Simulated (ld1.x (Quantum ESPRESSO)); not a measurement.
# An ultrasoft potential for tin, from input to tests

Aim: build the potential from the settings below, then test how well it stands in for the atom: other configurations, scattering, ghost states and the plane-wave cutoff that it needs.

Program: ld1.x (Quantum ESPRESSO) 7.5. Reference atom: PBE, scalar-relativistic, spherical and spin-unpolarised. All values are calculated.

### Step 1. The design

The settings as typed:

```json
{"element": "tin (Sn, Z = 50)", "type": "ultrasoft", "frozen core": "[Ar] 3d10", "valence charge": "22", "reference configuration": "4s2 4p6 4d10 5s2 5p2", "partial waves": "4s (bound): rcut 1.30, rcutus 1.65 bohr; 5s (bound): rcut 1.30, rcutus 1.65 bohr; 4p (bound): rcut 1.15, rcutus 1.55 bohr; 5p (bound): rcut 1.15, rcutus 1.55 bohr; 4d (bound): rcut 1.70, rcutus 1.90 bohr; 4d channel at -0.1 Ry: rcut 1.70, rcutus 1.90 bohr", "local potential": "all-electron potential smoothed inside 1.15 bohr (lloc = -1)", "core correction": "a·sin(br)/r model core inside 1.00 bohr", "augmentation charge": "built from norm-conserving waves at rcut, not smoothed further"}
```

The nodes and maxima of the atom's own shells, from an earlier all-electron run, set the scale for the radii.

All-electron outer shells of the reference configuration (PBE, scalar-relativistic, ld1.x):

| shell | level (eV) | outermost node (bohr) | outermost maximum (bohr) |
| --- | --- | --- | --- |
| 3p | -698.81 | 0.14 | 0.30 |
| 3d | -473.43 | – | 0.25 |
| 4s | -133.93 | 0.40 | 0.74 |
| 4p | -89.70 | 0.41 | 0.79 |
| 4d | -25.84 | 0.39 | 0.88 |
| 5s | -10.55 | 0.98 | 2.01 |
| 5p | -3.69 | 1.09 | 2.55 |

### Step 2. The generation run

Contents of Sn.in:

```
 &input
   title='Sn', zed=50., rel=1, dft='PBE', iswitch=3,
   config='[Kr] 4d10 5s2 5p2',
   nld=3, rlderiv=2.05, eminld=-12.0, emaxld=5.0, deld=0.04
 /
 &inputp
   pseudotype=3, tm=.true., lloc=-1, rcloc=1.15,
   nlcc=.true., rcore=1.00,
   file_pseudopw='Sn.UPF', file_wfcaegen='ae.wfc', file_wfcncgen='nc.wfc', file_beta='beta', file_chi='chi', file_wfcusgen='us.wfc'
 /
6
4S  1  0   2.00   0.00  1.30  1.65  0.0
5S  2  0   2.00   0.00  1.30  1.65  0.0
4P  2  1   6.00   0.00  1.15  1.55  0.0
5P  3  1   2.00   0.00  1.15  1.55  0.0
4D  3  2  10.00   0.00  1.70  1.90  0.0
4D  3  2   0.00  -0.10  1.70  1.90  0.0
 &test
   configts(1)='4s2 4p6 4d10 5s2 5p2'
 /
```

Started as:

```console
ld1.x < Sn.in > Sn.out
```

What the program wrote to Sn.out (without the banner and most projector matrices):

```text
     Program LD1 v.7.5
     --------------------------- All-electron run ----------------------------

     Sn
     scalar relativistic calculation

     atomic number is 50.00
     dft =PBE   lsd =0 sic =0 latt =0  beta=0.20 tr2=1.0E-14
     Exchange-correlation= PBE
                           (   1   4   3   4   0   0   0)
     mesh =1243 r(mesh) = 100.78374 a.u. xmin = -7.00 dx = 0.01250
     1 Ry =  13.60569312 eV, c = 137.03599908

     n l     nl                  e(Ry)          e(Ha)          e(eV)
     1 0     1S 1( 2.00)     -2132.5094     -1066.2547    -29014.2686
     2 0     2S 1( 2.00)      -321.9321      -160.9660     -4380.1088
     2 1     2P 1( 6.00)      -288.9932      -144.4966     -3931.9523
     3 0     3S 1( 2.00)       -62.1247       -31.0624      -845.2497
     3 1     3P 1( 6.00)       -51.3616       -25.6808      -698.8107
     4 0     4S 1( 2.00)        -9.8437        -4.9218      -133.9301
     4 1     4P 1( 6.00)        -6.5928        -3.2964       -89.7001
     3 2     3D 1(10.00)       -34.7961       -17.3980      -473.4246
     4 2     4D 1(10.00)        -1.8991        -0.9496       -25.8391
     5 0     5S 1( 2.00)        -0.7753        -0.3877       -10.5488
     5 1     5P 1( 2.00)        -0.2715        -0.1358        -3.6941

     final scf error:  8.2E-15 reached in  31 iterations

     Etot =  -12354.410875 Ry,   -6177.205437 Ha, -168090.323077 eV

     Ekin =   12899.149735 Ry,    6449.574868 Ha,  175501.872843 eV
     Encl =  -29875.374000 Ry,  -14937.687000 Ha, -406475.170578 eV
     Eh   =    4951.344976 Ry,    2475.672488 Ha,   67366.480290 eV
     Exc  =    -329.531586 Ry,    -164.765793 Ha,   -4483.505633 eV

     normalization and overlap integrals

     s(1S/1S) =  1.000000  <r> =   0.0291  <r2> =    0.0011  r(max) =   0.0188
     s(2S/2S) =  1.000000  <r> =   0.1255  <r2> =    0.0186  r(max) =   0.1054
     s(2P/2P) =  1.000000  <r> =   0.1096  <r2> =    0.0147  r(max) =   0.0853
     s(3S/3S) =  1.000000  <r> =   0.3393  <r2> =    0.1317  r(max) =   0.3090
     s(3P/3P) =  1.000000  <r> =   0.3377  <r2> =    0.1323  r(max) =   0.3013
     s(4S/4S) =  1.000000  <r> =   0.8186  <r2> =    0.7582  r(max) =   0.7412
     s(4P/4P) =  1.000000  <r> =   0.8859  <r2> =    0.8969  r(max) =   0.7890
     s(3D/3D) =  1.000000  <r> =   0.3146  <r2> =    0.1175  r(max) =   0.2498
     s(4D/4D) =  1.000000  <r> =   1.0991  <r2> =    1.4383  r(max) =   0.8829
     s(5S/5S) =  1.000000  <r> =   2.3966  <r2> =    6.5684  r(max) =   2.0147
     s(5P/5P) =  1.000000  <r> =   3.2510  <r2> =   12.4120  r(max) =   2.5548

     ------------------------ End of All-electron run ------------------------

     --------------------- Generating US pseudopotential ---------------------

      Generating local potential from pseudized AE potential:
      Matching radius rcloc =   1.1500

      Local pseudo, rcloc= 1.148 Estimated cut-off energy=    19.01 Ry

      Computing core charge for nlcc:

       r > 1.00 : true rho core
       r < 1.00 : rho core = a sin(br)/r    a=   0.32  b=   2.90

      Integrated core pseudo-charge :   0.12

      Wfc   4S  rcut= 1.301  Using Troullier-Martins method
      Wfc-us  4S rcutus= 1.670  Estimated cut-off energy=    21.01 Ry

      Wfc   5S  rcut= 1.301  Using Troullier-Martins method
      Wfc-us  5S rcutus= 1.670  Estimated cut-off energy=    42.86 Ry

      Wfc   4P  rcut= 1.148  Using Troullier-Martins method
      Wfc-us  4P rcutus= 1.550  Estimated cut-off energy=    36.33 Ry

      Wfc   5P  rcut= 1.148  Using Troullier-Martins method
      Wfc-us  5P rcutus= 1.550  Estimated cut-off energy=    67.98 Ry

      Wfc   4D  rcut= 1.713  Using Troullier-Martins method
      Wfc-us  4D rcutus= 1.893  Estimated cut-off energy=    33.76 Ry

      Wfc   4D  rcut= 1.713  Using Troullier-Martins method
      Wfc-us  4D rcutus= 1.893  Estimated cut-off energy=    58.67 Ry

     ------------------- End of pseudopotential generation -------------------

     [... the all-electron block is printed once more ...]


     Computing logarithmic derivative in   2.05289

       Warning: n=1, l=0 expected 0 nodes, found 1
       Setting wfc to zero for this iteration
       (This warning will only be printed once per wavefunction)

     Message from routine run_pseudo:
     Warning: convergence not achieved
     Computing logarithmic derivative in   2.05289
     Computing the partial wave expansion
     R is outside the sphere for l=    0 j= 0.00
     R is outside the sphere for l=    0 j= 0.00
     R is outside the sphere for l=    1 j= 0.00
     R is outside the sphere for l=    1 j= 0.00
     R is outside the sphere for l=    2 j= 0.00
     R is outside the sphere for l=    2 j= 0.00

     ---------------------- Testing the pseudopotential ----------------------

     Sn
     scalar relativistic calculation

     atomic number is 50.00   valence charge is 22.00
     dft =PBE   lsd =0 sic =0 latt =0  beta=0.20 tr2=1.0E-14
     mesh =1243 r(mesh) = 100.78374 xmin = -7.00 dx = 0.01250

     n l     nl             e AE (Ry)        e PS (Ry)    De AE-PS (Ry)
     1 0     4S   1( 2.00)       -9.84368      -10.17934        0.33566  !
     2 1     4P   1( 6.00)       -6.59284       -6.91318        0.32034  !
     3 2     4D   1(10.00)       -1.89914       -2.18549        0.28635  !
     2 0     5S   1( 2.00)       -0.77532       -0.62697       -0.14836  !
     3 1     5P   1( 2.00)       -0.27151       -0.27828        0.00677  !

     eps = 5.1E-13  iter =201

     Etot =  -12354.410875 Ry,   -6177.205437 Ha, -168090.323077 eV
     Etotps =  -425.944135 Ry,    -212.972067 Ha,   -5795.265183 eV

     Ekin =      72.439968 Ry,      36.219984 Ha,     985.595974 eV
     Encl =    -919.310596 Ry,    -459.655298 Ha,  -12507.857856 eV
     Ehrt =     350.819003 Ry,     175.409501 Ha,    4773.135693 eV
     Ecxc =     -35.353505 Ry,     -17.676752 Ha,    -481.008937 eV
     (Ecc =      -0.075421 Ry,      -0.037711 Ha,      -1.026160 eV)
     Epseu=     105.460996 Ry,      52.730498 Ha,    1434.869943 eV

     ---------------------- End of pseudopotential test ----------------------
```

Run time: 5.2 s. Hardware: 1 thread of Neoverse-V1, shared host. This counts the later configuration tests of the new file too.

Partial waves on a coarse radial grid (AE all-electron, PS pseudo):

```tsv
r (bohr)	5p AE	5p PS	4s AE	4s PS
0.095	0.0739	0.0410	0.4573	0.2279
0.190	-0.1233	0.1541	-0.4586	0.4439
0.285	-0.1434	0.3127	-0.6916	0.6370
0.380	-0.0223	0.4797	-0.1627	0.7980
0.475	0.1183	0.6170	0.5048	0.9201
0.570	0.2155	0.6948	0.9942	0.9993
0.665	0.2540	0.6973	1.2438	1.0346
0.760	0.2414	0.6264	1.2985	1.0283
0.855	0.1921	0.4979	1.2272	0.9849
0.950	0.1208	0.3374	1.0906	0.9116
1.045	0.0386	0.1713	0.9301	0.8166
1.140	-0.0464	0.0205	0.7706	0.7091
1.235	-0.1292	-0.1038	0.6252	0.5976
1.330	-0.2065	-0.2005	0.4994	0.4900
1.425	-0.2767	-0.2763	0.3942	0.3922
1.520	-0.3392	-0.3392	0.3082	0.3082
1.615	-0.3937	-0.3937	0.2393	0.2393
1.710	-0.4406	-0.4406	0.1846	0.1846
1.805	-0.4802	-0.4802	0.1418	0.1418
1.900	-0.5131	-0.5131	0.1085	0.1085
1.995	-0.5400	-0.5400	0.0827	0.0827
2.090	-0.5613	-0.5613	0.0629	0.0629
2.185	-0.5775	-0.5775	0.0477	0.0477
2.280	-0.5894	-0.5894	0.0361	0.0361
2.375	-0.5973	-0.5973	0.0273	0.0273
2.470	-0.6016	-0.6016	0.0206	0.0206
```

(Part 1 of 2 ends here.)
